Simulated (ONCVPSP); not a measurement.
**An ONCV potential for Sn, from input to tests**

Aim: build the potential from the settings below, then test how well it stands in for the atom: other configurations, scattering, ghost states and the plane-wave cutoff that it needs.

The numbers are computed with ONCVPSP 4.0.1.1 (patched build) (PBE, scalar-relativistic, spin-unpolarised reference atom).

## Step 1: Starting point

Typed settings, in words:

| Quantity | Value |
| --- | --- |
| element | tin (Sn, Z = 50) |
| type | optimised norm-conserving Vanderbilt (ONCV) |
| frozen core | [Ar] 3d10 |
| valence charge | 22 |
| reference configuration | 4s2 4p6 4d10 5s2 5p2 |
| partial waves | 4s+5s: rc 1.20 bohr, ncon 4, nbas 8, qcut 12.1 1/bohr, 2 projectors; 4p+5p: rc 1.60 bohr, ncon 4, nbas 7, qcut 11 1/bohr, 2 projectors; 4d: rc 1.65 bohr, ncon 3, nbas 7, qcut 7.9 1/bohr, 2 projectors, debl 0.5 Ha |
| local potential | polynomial inside 1.15 bohr (lpopt 5, dvloc0 0 Ha) |
| core correction | Teter function, fcfact 3.3, rcfact 1.75 |

An earlier all-electron run gives the scale for the radii.

All-electron outer shells of the reference configuration (PBE, scalar-relativistic, ld1.x):

```csv
shell,level (eV),outermost node (bohr),outermost maximum (bohr)
3p,-698.81,0.14,0.30
3d,-473.43,–,0.25
4s,-133.93,0.40,0.74
4p,-89.70,0.41,0.79
4d,-25.84,0.39,0.88
5s,-10.55,0.98,2.01
5p,-3.69,1.09,2.55
```

## Step 2: Generating the potential

Sn.dat reads:

```
# ATOM AND REFERENCE CONFIGURATION
# atsym  z   nc   nv     iexc    psfile
  Sn 50.00    6    5        4      upf
#
#   n    l    f
    1    0    2.00
    2    0    2.00
    2    1    6.00
    3    0    2.00
    3    1    6.00
    3    2   10.00
    4    0    2.00
    4    1    6.00
    4    2   10.00
    5    0    2.00
    5    1    2.00
#
# PSEUDOPOTENTIAL AND OPTIMIZATION
# lmax
    2
#
#   l,   rc,      ep,       ncon, nbas, qcut
    0    1.20    0.00    4    8   12.10
    1    1.60    0.00    4    7   11.00
    2    1.65    0.00    3    7    7.90
#
# LOCAL POTENTIAL
# lloc, lpopt,  rc(5),   dvloc0
    4    5    1.15    0.00
#
# VANDERBILT-KLEINMAN-BYLANDER PROJECTORs
# l, nproj, debl
    0    2    0.40
    1    2    1.80
    2    2    0.50
#
# MODEL CORE CHARGE
# icmod, fcfact, rcfact
    3    3.30    1.75
#
# LOG DERIVATIVE ANALYSIS
# epsh1, epsh2, depsh
   -6.00    5.00    0.04
#
# OUTPUT GRID
# rlmax, drl
    6.00    0.01
#
# TEST CONFIGURATIONS
# ncnf
    4
# nvcnf
#   n    l    f
    5
    4    0    2.00
    4    1    6.00
    4    2   10.00
    5    0    2.00
    5    1    1.00
#
    5
    4    0    2.00
    4    1    6.00
    4    2   10.00
    5    0    2.00
    5    1    0.00
#
    5
    4    0    2.00
    4    1    6.00
    4    2   10.00
    5    0    1.00
    5    1    0.00
#
    5
    4    0    2.00
    4    1    6.00
    4    2    9.00
    5    0    2.00
    5    1    2.00
#
```

Started as:

```sh
$ oncvpsp.x < Sn.dat > Sn.out
```

What the program wrote to Sn.out (without the consistency checks and plot data):

```text
ONCVPSP  (Optimized Norm-Conservinng Vanderbilt PSeudopotential)
scalar-relativistic version 4.0.1.1, modified

#   n    l    f        energy (Ha)
    1    0    2.00    -1.0662547E+03
    2    0    2.00    -1.6096598E+02
    2    1    6.00    -1.4449653E+02
    3    0    2.00    -3.1062333E+01
    3    1    6.00    -2.5680795E+01
    3    2   10.00    -1.7397997E+01
    4    0    2.00    -4.9218508E+00
    4    1    6.00    -3.2964217E+00
    4    2   10.00    -9.4956597E-01
    5    0    2.00    -3.8767815E-01
    5    1    2.00    -1.3576403E-01

Reference configufation results
  iterations    25
  all-electron total energy (Ha)   -6.17720227D+03

Begin loop to  construct optimized pseudo wave functions
and semi-local pseudopoentials for all angular momenta

Calculating optimized projector #   1

 for l=   0

    Fraction of norm inside rc  0.910349
    Optimizing pswf for qcut=  12.11 a_B^-1,  ecut=  73.37 Ha
    Residual kinetic energy error=  1.16D-07 Ha

    Energy error per electron        Cutoff
         Ha          eV             Ha
         0.01000     0.27211       38.88
         0.00100     0.02721       48.31
         0.00010     0.00272       56.02
         0.00001     0.00027       62.28

Calculating optimized projector #   2

 for l=   0

    Fraction of norm inside rc  0.051949
    Optimizing pswf for qcut=  12.11 a_B^-1,  ecut=  73.37 Ha
    Residual kinetic energy error=  7.09D-08 Ha

    Energy error per electron        Cutoff
         Ha          eV             Ha
         0.01000     0.27211       32.81
         0.00100     0.02721       44.26
         0.00010     0.00272       53.64
         0.00001     0.00027       61.07

Calculating optimized projector #   1

 for l=   1

    Fraction of norm inside rc  0.973716
    Optimizing pswf for qcut=  10.99 a_B^-1,  ecut=  60.40 Ha
    Residual kinetic energy error=  2.09D-08 Ha

    Energy error per electron        Cutoff
         Ha          eV             Ha
         0.01000     0.27211       19.41
         0.00100     0.02721       24.01
         0.00010     0.00272       27.97
         0.00001     0.00027       42.55

Calculating optimized projector #   2

 for l=   1

    Fraction of norm inside rc  0.056559
    Optimizing pswf for qcut=  10.99 a_B^-1,  ecut=  60.40 Ha
    Residual kinetic energy error=  3.53D-09 Ha

    Energy error per electron        Cutoff
         Ha          eV             Ha
         0.01000     0.27211       14.01
         0.00100     0.02721       19.29
         0.00010     0.00272       23.61
         0.00001     0.00027       38.78

WARNING wellstate: negative energy specified for n= 5 l=  2
WARNING scattering state with energy  0.25000000
WARNING will be used for the first projector

   Wellstate for l =  2  n =  5
     eigenvalue =   0.2500
     asymptotic potential =   0.7500
     half-point radius =  5.8205

Calculating optimized projector #   1

 for l=   2

    Fraction of norm inside rc  0.884909
    Optimizing pswf for qcut=   7.91 a_B^-1,  ecut=  31.30 Ha
    Residual kinetic energy error=  6.86D-05 Ha

    Energy error per electron        Cutoff
         Ha          eV             Ha
         0.01000     0.27211       22.91
         0.00100     0.02721       26.99
         0.00010     0.00272       30.87
         0.00001     0.00027       77.57

Calculating optimized projector #   2

 for l=   2

    Fraction of norm inside rc  0.036405
    Optimizing pswf for qcut=   7.91 a_B^-1,  ecut=  31.30 Ha
    Residual kinetic energy error=  1.61D-05 Ha

    Energy error per electron        Cutoff
         Ha          eV             Ha
         0.01000     0.27211       18.21
         0.00100     0.02721       24.03
         0.00010     0.00272       28.25
         0.00001     0.00027       33.30

Construct Vanderbilt / Kleinmman-Bylander projectors

B matrix Hermiticity error, ll=   0
   1   2    8.4351E-04

  Orthonormal projector coefficients  2.6088E+01  1.7864E+00

B matrix Hermiticity error, ll=   1
   1   2    3.6419E-04

  Orthonormal projector coefficients  6.1395E+00  9.0236E-01

B matrix Hermiticity error, ll=   2
   1   2    1.0444E-04

  Orthonormal projector coefficients -4.4447E+00 -1.4506E+00

Model core correction analysis
  based on d2Exc/dn_idn_j

d2excae - all-electron derivatives

   -3.540356D-02   -3.215368D-02   -2.363178D-02   -2.442210D-03
   -1.209593D-03
   -3.215380D-02   -3.032038D-02   -2.383327D-02   -2.851232D-03
   -1.253863D-03
   -2.363196D-02   -2.383336D-02   -2.243287D-02   -6.464455D-03
   -2.778166D-03
   -2.442141D-03   -2.851067D-03   -6.464000D-03   -2.582031D-02
   -2.049518D-02
   -1.209594D-03   -1.253824D-03   -2.777884D-03   -2.049358D-02
   -2.344437D-02

d2excps - pseudofunction derivatives with no core correction

   -4.086141D-02   -3.694848D-02   -2.435493D-02   -3.083914D-03
   -1.510781D-03
   -3.694865D-02   -3.467091D-02   -2.407526D-02   -3.564424D-03
   -1.607289D-03
   -2.435523D-02   -2.407535D-02   -2.401575D-02   -6.502107D-03
   -2.748992D-03
   -3.083898D-03   -3.564321D-03   -6.501661D-03   -2.580558D-02
   -2.050359D-02
   -1.510804D-03   -1.607277D-03   -2.748708D-03   -2.050199D-02
   -2.345388D-02

rms 2nd derivative error    2.006409E-03

rmatch, rhocmatch    0.5479   38.3822

Teter function model core charge with specified parameters

d2excps - pseudofunction derivatives with core correction

   -2.991317D-02   -2.719731D-02   -2.017538D-02   -2.186330D-03
   -1.012934D-03
   -2.719739D-02   -2.551178D-02   -2.051672D-02   -2.737773D-03
   -1.120854D-03
   -2.017539D-02   -2.051667D-02   -2.220842D-02   -6.201095D-03
   -2.585993D-03
   -2.186251D-03   -2.737612D-03   -6.200649D-03   -2.570866D-02
   -2.045347D-02
   -1.012922D-03   -1.120808D-03   -2.585709D-03   -2.045186D-02
   -2.342476D-02

rms 2nd derivative error    2.440016E-03

Pseudoatom total energy -212.975668

Diagnostic tests using Vanderbilt-Kleinman-Bylander pseudopotentials
  1 or more projectors used as specified by nproj input data

   l    rcore       rmatch      e in        delta e   norm test  slope test

   0   1.2068416   1.2434840  -4.9218508   0.0000535   1.0002267   1.0002338
   0   1.2068416   1.2434840  -0.3876781   0.0000256   1.0001284   1.0000799

   1   1.6082493   1.6570792  -3.2964217   0.0000074   1.0002307   1.0002196
   1   1.6082493   1.6570792  -0.1357640   0.0000055   1.0000461   1.0000334

   2   1.6570792   1.7073917  -0.9495660  -0.0000681   1.0001251   1.0000980
   2   1.6570792   1.7073917   0.2500000   0.0000272   1.0003113   1.0003113

 Testing for bound ghosts
   n   l    E NL Schr. Eq   E Basis Diag.   E Cutoff

   1   0       -4.921797       -4.921796    181.24
   2   0       -0.387653       -0.260545    181.24

   2   1       -3.296414       -3.296414     87.05
   3   1       -0.135759       -0.066093     87.05

   3   2       -0.949634       -0.949510     94.45

 Testing for highly-localized positive-energy ghosts
       l    <radius>/rc     E Basis Diag.   E Cutoff

       0        0.711893       28.277007    181.24  WARNING - GHOST(+)

Test configuration 0

   n   l     f        eae           eps        diff
   1   0  2.0000-1066.25467375
   2   0  2.0000 -160.96597558
   2   1  6.0000 -144.49652697
   3   0  2.0000  -31.06233310
   3   1  6.0000  -25.68079503
   3   2 10.0000  -17.39799707
   4   0  2.0000   -4.92185075   -4.92179726    5.35D-05
   4   1  6.0000   -3.29642165   -3.29641422    7.43D-06
   4   2 10.0000   -0.94956597   -0.94963405   -6.81D-05
   5   0  2.0000   -0.38767815   -0.38765255    2.56D-05
   5   1  2.0000   -0.13576403   -0.13575853    5.50D-06

    Total energies and differences
      AE_ref= -6.17720227D+03  AE_tst= -6.17720227D+03  dif=  0.00D+00
      PS_ref= -2.12975668D+02  PS_tst= -2.12975668D+02  dif=  5.12D-13
      PSP excitation error= -5.12D-13

Test configuration 1

   n   l     f        eae           eps        diff
   1   0  2.0000-1066.55068153
   2   0  2.0000 -161.26053810
   2   1  6.0000 -144.79125816
   3   0  2.0000  -31.35649982
   3   1  6.0000  -25.97497354
   3   2 10.0000  -17.69213282
   4   0  2.0000   -5.21546190   -5.21572685   -2.65D-04
   4   1  6.0000   -3.59004514   -3.59033943   -2.94D-04
   4   2 10.0000   -1.24234697   -1.24245828   -1.11D-04
   5   0  2.0000   -0.65457098   -0.65455341    1.76D-05
   5   1  1.0000   -0.37688501   -0.37688738   -2.37D-06

    Total energies and differences
      AE_ref= -6.17720227D+03  AE_tst= -6.17694963D+03  dif=  2.53D-01
      PS_ref= -2.12975668D+02  PS_tst= -2.12722969D+02  dif=  2.53D-01
      PSP excitation error= -5.65D-05

Test configuration 2

   n   l     f        eae           eps        diff
   1   0  2.0000-1066.90399174
   2   0  2.0000 -161.61071842
   2   1  6.0000 -145.14177741
   3   0  2.0000  -31.70583312
   3   1  6.0000  -26.32432809
   3   2 10.0000  -18.04140377
   4   0  2.0000   -5.56333951   -5.56428960   -9.50D-04
   4   1  6.0000   -3.93780369   -3.93875155   -9.48D-04
   4   2 10.0000   -1.58788824   -1.58811801   -2.30D-04
   5   0  2.0000   -0.95884427   -0.95888442   -4.02D-05

    Total energies and differences
      AE_ref= -6.17720227D+03  AE_tst= -6.17643687D+03  dif=  7.65D-01
      PS_ref= -2.12975668D+02  PS_tst= -2.12210061D+02  dif=  7.66D-01
      PSP excitation error= -2.03D-04

Test configuration 3

   n   l     f        eae           eps        diff
   1   0  2.0000-1067.35626714
   2   0  2.0000 -162.05694049
   2   1  6.0000 -145.58836272
   3   0  2.0000  -32.15155356
   3   1  6.0000  -26.77004380
   3   2 10.0000  -18.48691268
   4   0  2.0000   -6.00630796   -6.00847056   -2.16D-03
   4   1  6.0000   -4.38002415   -4.38209091   -2.07D-03
   4   2 10.0000   -2.02354475   -2.02418425   -6.40D-04
   5   0  1.0000   -1.32156155   -1.32182939   -2.68D-04

    Total energies and differences
      AE_ref= -6.17720227D+03  AE_tst= -6.17529867D+03  dif=  1.90D+00
      PS_ref= -2.12975668D+02  PS_tst= -2.11071508D+02  dif=  1.90D+00
      PSP excitation error= -5.54D-04

Test configuration 4

   n   l     f        eae           eps        diff
   1   0  2.0000-1066.85012979
   2   0  2.0000 -161.57473392
   2   1  6.0000 -145.10462534
   3   0  2.0000  -31.66033746
   3   1  6.0000  -26.27883195
   3   2 10.0000  -17.99812910
   4   0  2.0000   -5.48306287   -5.47748098    5.58D-03
   4   1  6.0000   -3.84717095   -3.84323238    3.94D-03
   4   2  9.0000   -1.46786322   -1.46237813    5.49D-03
   5   0  2.0000   -0.74068642   -0.74073018   -4.38D-05
   5   1  2.0000   -0.43513300   -0.43510350    2.95D-05

    Total energies and differences
      AE_ref= -6.17720227D+03  AE_tst= -6.17600090D+03  dif=  1.20D+00
      PS_ref= -2.12975668D+02  PS_tst= -2.11776506D+02  dif=  1.20D+00
      PSP excitation error=  2.22D-03
```


The projector energies used in the d channel were -0.950, 0.250 Ha; the program set a typed value aside.

Partial waves on a coarse radial grid (AE all-electron, PS pseudo):

| r (bohr) | 4p AE | 4p PS | 4d AE | 4d PS |
| --- | --- | --- | --- | --- |
| 0.082 | 0.3931 | 0.0348 | -0.2153 | 0.0032 |
| 0.165 | -0.3302 | 0.1362 | -0.5121 | 0.0249 |
| 0.248 | -0.6735 | 0.2905 | -0.4919 | 0.0799 |
| 0.330 | -0.4418 | 0.4752 | -0.2373 | 0.1736 |
| 0.413 | 0.0444 | 0.6714 | 0.1032 | 0.3063 |
| 0.495 | 0.5224 | 0.8517 | 0.4217 | 0.4643 |
| 0.578 | 0.8891 | 1.0010 | 0.6800 | 0.6348 |
| 0.660 | 1.1110 | 1.1026 | 0.8602 | 0.7945 |
| 0.742 | 1.2101 | 1.1532 | 0.9709 | 0.9284 |
| 0.825 | 1.2160 | 1.1535 | 1.0245 | 1.0243 |
| 0.908 | 1.1591 | 1.1102 | 1.0339 | 1.0744 |
| 0.990 | 1.0668 | 1.0350 | 1.0123 | 1.0794 |
| 1.072 | 0.9572 | 0.9395 | 0.9706 | 1.0469 |
| 1.155 | 0.8415 | 0.8330 | 0.9155 | 0.9856 |
| 1.238 | 0.7291 | 0.7255 | 0.8535 | 0.9077 |
| 1.320 | 0.6258 | 0.6245 | 0.7895 | 0.8246 |
| 1.402 | 0.5326 | 0.5322 | 0.7255 | 0.7436 |
| 1.485 | 0.4492 | 0.4490 | 0.6624 | 0.6688 |
| 1.568 | 0.3766 | 0.3766 | 0.6024 | 0.6033 |
| 1.650 | 0.3151 | 0.3150 | 0.5466 | 0.5466 |
| 1.733 | 0.2620 | 0.2619 | 0.4942 | 0.4941 |
| 1.815 | 0.2177 | 0.2176 | 0.4464 | 0.4464 |
| 1.898 | 0.1799 | 0.1799 | 0.4021 | 0.4020 |
| 1.980 | 0.1488 | 0.1487 | 0.3621 | 0.3621 |
| 2.062 | 0.1228 | 0.1227 | 0.3258 | 0.3257 |
| 2.145 | 0.1009 | 0.1009 | 0.2924 | 0.2924 |

Densities times 4π (e/bohr³); a dash where the program caps the true core:

| r (bohr) | pseudo valence | true core | model core |
| --- | --- | --- | --- |
| 0.082 | 1.271 | – | 123.8 |
| 0.248 | 11.18 | – | 102.4 |
| 0.413 | 27.35 | – | 69.68 |
| 0.578 | 38.27 | 25.71 | 38.38 |
| 0.742 | 36.49 | 2.736 | 16.72 |
| 0.908 | 26.23 | 0.2737 | 5.368 |
| 1.072 | 15.53 | 0.02849 | 1.172 |
| 1.238 | 8.12 | 0.002977 | 0.1262 |
| 1.402 | 4.193 | 0.0003313 | 0.00123 |
| 1.568 | 2.316 | 3.678e-05 | 0.002563 |
| 1.733 | 1.427 | 4.256e-06 | 0.001151 |
| 1.898 | 0.9485 | 5.309e-07 | 8.05e-06 |
| 2.062 | 0.6702 | 1e-07 | 0.0001132 |

## Step 3: The configuration tests of the same run

The tests as a table, with energies relative to 4s2 4p6 4d10 5s2 5p2.

```csv
valence configuration,charge,ΔE all-electron (eV),error AE − PS (meV)
4s2 4p6 4d10 5s2 5p1,+1,6.875,-1.5
4s2 4p6 4d10 5s2 5p0,+2,20.828,-5.5
4s2 4p6 4d10 5s1 5p0,+3,51.800,-15
4s2 4p6 4d9 5s2 5p2,+1,32.691,+60
```

## Step 4: Logarithmic derivatives

Taken from the files of the generation run. The phase is arctan(r·R′/R) of the radial function R, unwrapped, with energies in Ha. A pole is an energy at which the radial function vanishes at the test radius. The pseudo phase is shifted by a multiple of π to meet the all-electron one at the reference energy. Levels narrower than the energy grid can be missing from the poles. The last column is the largest difference on the grid between −0.5 and +0.5 Ha.

```tsv
channel	radius (bohr)	reference (Ha)	poles AE	poles PS	window around the reference with phases within 0.05 rad (Ha)	largest difference near zero (rad)
s	1.22	-0.39	-3.65	-3.65	the whole range	0.000
p	1.63	-0.14	-3.04	-3.04	the whole range	0.000
d	1.68	-0.95	-0.42	-0.42	below 2.2	0.000
```

Phases (rad) along the scan:

| E (Ha) | s AE | s PS | p AE | p PS |
| --- | --- | --- | --- | --- |
| -5.96 | -0.496 | -0.496 | 1.301 | 1.301 |
| -5.40 | -1.076 | -1.076 | 1.267 | 1.267 |
| -4.84 | -1.339 | -1.339 | 1.210 | 1.210 |
| -4.28 | -1.476 | -1.476 | 1.079 | 1.079 |
| -3.72 | -1.562 | -1.562 | 0.271 | 0.271 |
| -3.16 | -1.623 | -1.623 | -1.493 | -1.493 |
| -2.60 | -1.673 | -1.673 | -1.716 | -1.716 |
| -2.04 | -1.717 | -1.717 | -1.817 | -1.817 |
| -1.48 | -1.760 | -1.760 | -1.907 | -1.907 |
| -0.92 | -1.804 | -1.804 | -2.018 | -2.018 |
| -0.36 | -1.853 | -1.853 | -2.193 | -2.193 |
| 0.20 | -1.910 | -1.910 | -2.522 | -2.522 |
| 0.76 | -1.983 | -1.983 | -3.149 | -3.149 |
| 1.32 | -2.079 | -2.079 | -3.820 | -3.820 |
| 1.88 | -2.218 | -2.218 | -4.188 | -4.189 |
| 2.44 | -2.428 | -2.428 | -4.375 | -4.375 |
| 3.00 | -2.751 | -2.752 | -4.482 | -4.483 |
| 3.56 | -3.191 | -3.192 | -4.553 | -4.554 |
| 4.12 | -3.625 | -3.626 | -4.603 | -4.604 |
| 4.68 | -3.938 | -3.939 | -4.642 | -4.644 |

## Step 5: Convergence and ghost test

Read off the output, the cutoffs (Ha) at which the residual kinetic energy of the hardest occupied pseudo-wave falls to 1 and 0.1 mHa per electron: 48 Ha and 56 Ha.

The program's own ghost test: no bound ghost flagged; GHOST(+) flagged for s at 769.5 eV.

Cutoff (Ha) at which the first wave of each channel reaches a given error (Ha per electron):

| error | s | p | d |
| --- | --- | --- | --- |
| 1.0e-02 | 38.9 | 19.4 | 22.9 |
| 3.2e-03 | 43.9 | 21.8 | 25.2 |
| 1.0e-03 | 48.3 | 24.0 | 27.0 |
| 3.2e-04 | 52.5 | 26.0 | 28.8 |
| 1.0e-04 | 56.0 | 28.0 | 30.9 |
| 3.2e-05 | 59.4 | 33.8 | 48.3 |
| 1.0e-05 | 62.3 | 42.5 | 77.6 |

## Step 6: Results

| quantity | value |
| --- | --- |
| cutoffs for 1 and 0.1 mHa per electron, occupied waves | 48 Ha and 56 Ha |
| bound ghosts | none found |
| GHOST(+) flags | s at 769 eV |
| largest test error (AE − PS) | +60 meV, for 4s2 4p6 4d9 5s2 5p2 |
| largest phase difference near zero energy, channels read | 0.000 rad |
| rms error of d²Exc/dn², without and with the model core | 2.01 and 2.44 mHa |
| projector energies reset by the program | d: -0.950, 0.250 Ha |

In words: By total energies transferability is fair: the largest error is 60 meV on 32.7 eV, for 4s2 4p6 4d9 5s2 5p2. The potential is hard: the looser tolerance needs 48 Ha. It is free of bound ghosts as far as tested. Near zero energy the phases of the channels with partial waves agree within 0.001 rad. The program also flags highly localised states, GHOST(+) (s). All of this concerns the isolated atom, not yet a solid.

Cost: a run of the ONCVPSP calculation behind this took 3.5 s on one thread of AMD EPYC 9R45. The machine was shared, so the time is rough.
